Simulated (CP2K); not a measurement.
# GeH2Cl2 (SMILES [H][Ge]([H])([Cl])[Cl]) at PM6

What is the energy difference between two shapes of GeH2Cl2 at PM6? 

The results are computed with CP2K 2026.2.

5 further runs of the same task are left out: 5 set aside as unsound or not needed.

### 1 The system as given

GeH2Cl2: 5 atoms, total charge 0, spin state singlet. As SMILES, `[H][Ge]([H])([Cl])[Cl]`. The shape comes from GFN2-xTB, which is rough for such elements, and wasn't checked as a minimum.

Bond lengths: Ge1–Cl2 2.097 Å, Ge1–Cl3 2.098 Å, Ge1–H4 1.513 Å, Ge1–H5 1.513 Å. Angles: Cl2–Ge1–Cl3 108.2°, Cl2–Ge1–H4 109.3°, Cl2–Ge1–H5 109.4°, Cl3–Ge1–H4 109.5°, Cl3–Ge1–H5 109.4°, H4–Ge1–H5 111.0°.

### 2 Energy and gradient at PM6

The input, job.inp:

```
&FORCE_EVAL
  METHOD QUICKSTEP
  &DFT
    CHARGE 0
    MULTIPLICITY 1
    # Quickstep
    &QS
      METHOD PM6
      EPS_DEFAULT 1.0E-10
      &SE
        &COULOMB
          CUTOFF [angstrom] 50
          RC_RANGE [angstrom] 0
        &END COULOMB
        &EXCHANGE
          CUTOFF [angstrom] 50
          RC_RANGE [angstrom] 0
        &END EXCHANGE
      &END SE
    &END QS
    &POISSON
      PERIODIC NONE
      POISSON_SOLVER ANALYTIC
    &END POISSON
    &SCF
      SCF_GUESS ATOMIC
      EPS_SCF 1.0E-06
      MAX_SCF 100
      &DIAGONALIZATION
        ALGORITHM STANDARD
      &END DIAGONALIZATION
      &MIXING
        METHOD DIRECT_P_MIXING
        ALPHA 0.4
      &END MIXING
    &END SCF
    &PRINT
      &MOMENTS
        PERIODIC F
        REFERENCE COM
        MAX_MOMENT 1
      &END MOMENTS
      &MO ON
        ENERGIES T
        OCCUPATION_NUMBERS T
        NDIGITS 6
        &EACH
          QS_SCF 0
        &END EACH
        ADD_LAST NUMERIC
      &END MO
      &HIRSHFELD OFF
      &END HIRSHFELD
    &END PRINT
  &END DFT
  # atoms, cell and kinds
  &SUBSYS
    &CELL
      ABC [angstrom] 10.7 10.5 10.8
      PERIODIC NONE
    &END CELL
    &COORD
      SCALED T
      Ge   0.44045093   0.49974238   0.43474954
      Cl   0.44343505   0.49781762   0.62886620
      Cl   0.62568738   0.50102810   0.37113380
      H    0.37431262   0.61875286   0.39053565
      H    0.37515841   0.38124714   0.38809120
    &END COORD
  &END SUBSYS
  # extra output
  &PRINT
    &FORCES ON
    &END FORCES
  &END PRINT
&END FORCE_EVAL

&GLOBAL
  PROJECT job
  RUN_TYPE ENERGY_FORCE
  PRINT_LEVEL MEDIUM
&END GLOBAL
```

On the command line:

```console
OMP_NUM_THREADS=1 cp2k.psmp -i job.inp -o job.out
```

The log of the run:

```text
CP2K| version string:                                       CP2K version 2026.2
[...]
 GLOBAL| Method name                                                        CP2K
[...]
 GLOBAL| Run type                                                   ENERGY_FORCE
[...]
                             - Atoms:                                          5
[...]
                             - Spherical basis functions:                     24
[...]
 Number of electrons:                                                         20
[...]
     1 P_Mix/Diag. 0.40E+00    0.0     0.73915752       -20.5589575442 -2.06E+01
[...]
    15 DIIS/Diag.  0.23E-06    0.0     0.00000034       -22.7142493487 -3.95E-12
  *** SCF run converged in    15 steps ***
  Core-core repulsion energy [eV]:                            701.02010893664487
  Core Hamiltonian energy [eV]:                              -971.51671473805527
  Two-electron integral energy [eV]:                         -695.17910448070722
  Electronic energy [eV]:                                   -1319.10626697840894
  Total energy [eV]:                                         -618.08615804176407
  Atomic reference energy [eV]:                               615.89931734666948
  Heat of formation [kcal/mol]:                               -50.42974844550996
[...]
 SE_DIPOLE| Moment [Debye]          2.27166577      -0.00738347       1.58774864
 SE_DIPOLE| Derivative [a.u.]       0.00000000       0.00000000       0.00000000
 ENERGY| Total FORCE_EVAL ( QS ) energy [hartree]            -22.714249348727705
 FORCES| Atomic forces [hartree/bohr]
 FORCES|   Atom     x               y               z               |f|
 FORCES|      1 -2.55298648E-02  1.34387760E-04 -1.80831508E-02   3.12856580E-02
 FORCES|      2  8.73138830E-04 -1.96719594E-04  1.77437889E-02   1.77663478E-02
 FORCES|      3  1.65665760E-02  1.18330388E-04 -5.15763023E-03   1.73512706E-02
 FORCES|      4  4.05189277E-03  2.48461923E-03  2.75389282E-03   5.49318608E-03
 FORCES|      5  4.03825712E-03 -2.54061778E-03  2.74309930E-03   5.50334926E-03
 FORCES| Sum     1.66533454E-16 -8.32667268E-17  0.00000000E+00
 FORCES| Total atomic force                                       1.86190061E-16
[...]
```

Run time: 0.88 s. Hardware: 1 thread of AMD EPYC 9R45 (Zen 5), shared host; peak memory 0.19 GiB.

### 3 The distorted shape at the same level

The input, mol.inp:

```
&GLOBAL
 PROJECT mol
 RUN_TYPE ENERGY_FORCE
 PRINT_LEVEL MEDIUM
&END
&FORCE_EVAL
 METHOD QUICKSTEP
 &DFT
  CHARGE 0
  MULTIPLICITY 1
  &QS
   METHOD PM6
   EPS_DEFAULT 1.0E-10
   &SE
    &COULOMB
     CUTOFF [angstrom] 50
     RC_RANGE [angstrom] 0
    &END
    &EXCHANGE
     CUTOFF [angstrom] 50
     RC_RANGE [angstrom] 0
    &END
   &END
  &END
  &POISSON
   PERIODIC NONE
   POISSON_SOLVER ANALYTIC
  &END
  &SCF
   SCF_GUESS ATOMIC
   EPS_SCF 1.0E-06
   MAX_SCF 100
   &DIAGONALIZATION
    ALGORITHM STANDARD
   &END
   &MIXING
    METHOD DIRECT_P_MIXING
    ALPHA 0.4
   &END
  &END
  &PRINT
   &MOMENTS
    PERIODIC F
    REFERENCE COM
    MAX_MOMENT 1
   &END
   &MO ON
    ENERGIES T
    OCCUPATION_NUMBERS T
    NDIGITS 6
    &EACH
     QS_SCF 0
    &END
    ADD_LAST NUMERIC
   &END
   &HIRSHFELD OFF
   &END
  &END
 &END
 &SUBSYS
  &CELL
   ABC [angstrom] 10.7 10.5 10.8
   PERIODIC NONE
  &END
  &COORD
   SCALED T
   Ge   0.43926458   0.49938476   0.43622120
   Cl   0.44501411   0.49632857   0.62895315
   Cl   0.62464589   0.50014000   0.37104685
   H    0.37556495   0.61943038   0.39391204
   H    0.37535411   0.38056962   0.38948481
  &END
 &END
 &PRINT
  &FORCES ON
  &END
 &END
&END
```

On the command line:

```console
OMP_NUM_THREADS=1 cp2k.psmp -i mol.inp -o mol.out
```

The log of the run:

```text
CP2K| version string:                                       CP2K version 2026.2
[...]
 GLOBAL| Method name                                                        CP2K
[...]
 GLOBAL| Run type                                                   ENERGY_FORCE
[...]
                             - Atoms:                                          5
[...]
                             - Spherical basis functions:                     24
[...]
 Number of electrons:                                                         20
[...]
     1 P_Mix/Diag. 0.40E+00    0.0     0.73961557       -20.5525292551 -2.06E+01
[...]
    15 DIIS/Diag.  0.23E-06    0.0     0.00000039       -22.7143529317 -4.11E-12
  *** SCF run converged in    15 steps ***
  Core-core repulsion energy [eV]:                            702.87833869009660
  Core Hamiltonian energy [eV]:                              -971.76248280363632
  Two-electron integral energy [eV]:                         -698.40966512900081
  Electronic energy [eV]:                                   -1320.96731536813672
  Total energy [eV]:                                         -618.08897667804024
  Atomic reference energy [eV]:                               615.89931734666948
  Heat of formation [kcal/mol]:                               -50.49474774732737
[...]
 SE_DIPOLE| Moment [Debye]          2.36709118      -0.02356987       1.47397716
 SE_DIPOLE| Derivative [a.u.]       0.00000000       0.00000000       0.00000000
 ENERGY| Total FORCE_EVAL ( QS ) energy [hartree]            -22.714352931709385
 FORCES| Atomic forces [hartree/bohr]
 FORCES|   Atom     x               y               z               |f|
 FORCES|      1 -2.14754473E-02 -1.23640655E-03 -2.07488043E-02   2.98870611E-02
 FORCES|      2  1.15844991E-03 -4.83979612E-04  2.28192118E-02   2.28537233E-02
 FORCES|      3  1.57743234E-02  8.63462538E-05 -5.14325566E-03   1.65918599E-02
 FORCES|      4  1.83968896E-03  4.69656993E-03  1.17151473E-03   5.17828846E-03
 FORCES|      5  2.70298502E-03 -3.06253003E-03  1.90133343E-03   4.50558398E-03
 FORCES| Sum     3.33066907E-16  6.24500451E-17 -1.66533454E-16
 FORCES| Total atomic force                                       3.77580408E-16
[...]
```

It took 0.86 s on 1 thread of AMD EPYC 9R45 (Zen 5), shared host; peak memory 0.19 GiB.

### 4 What came out

Level: PM6.

| quantity | value |
| --- | --- |
| first shape: total energy | -22.71425 Eh |
| first shape: dipole moment | 2.77 D |
| first shape: HOMO energy | -10.78 eV |
| first shape: heat of formation at this unrelaxed shape | -50.4 kcal/mol |
| first shape: largest force on an atom | 1.609 eV/Å |
| distorted shape: total energy | -22.71435 Eh |
| distorted shape: dipole moment | 2.79 D |
| distorted shape: HOMO energy | -10.79 eV |
| distorted shape: heat of formation at this unrelaxed shape | -50.5 kcal/mol |
| distorted shape: largest force on an atom | 1.537 eV/Å |
| energy change with the atoms displaced | -0.003 eV |

In words: With the atoms displaced the energy falls by 0.00 eV (0.3 kJ/mol). The first shape isn't relaxed at this level, so the change isn't measured from a minimum. The largest force (first shape) is 1.61 eV/Å: the shape isn't a stationary point for this species at this level.
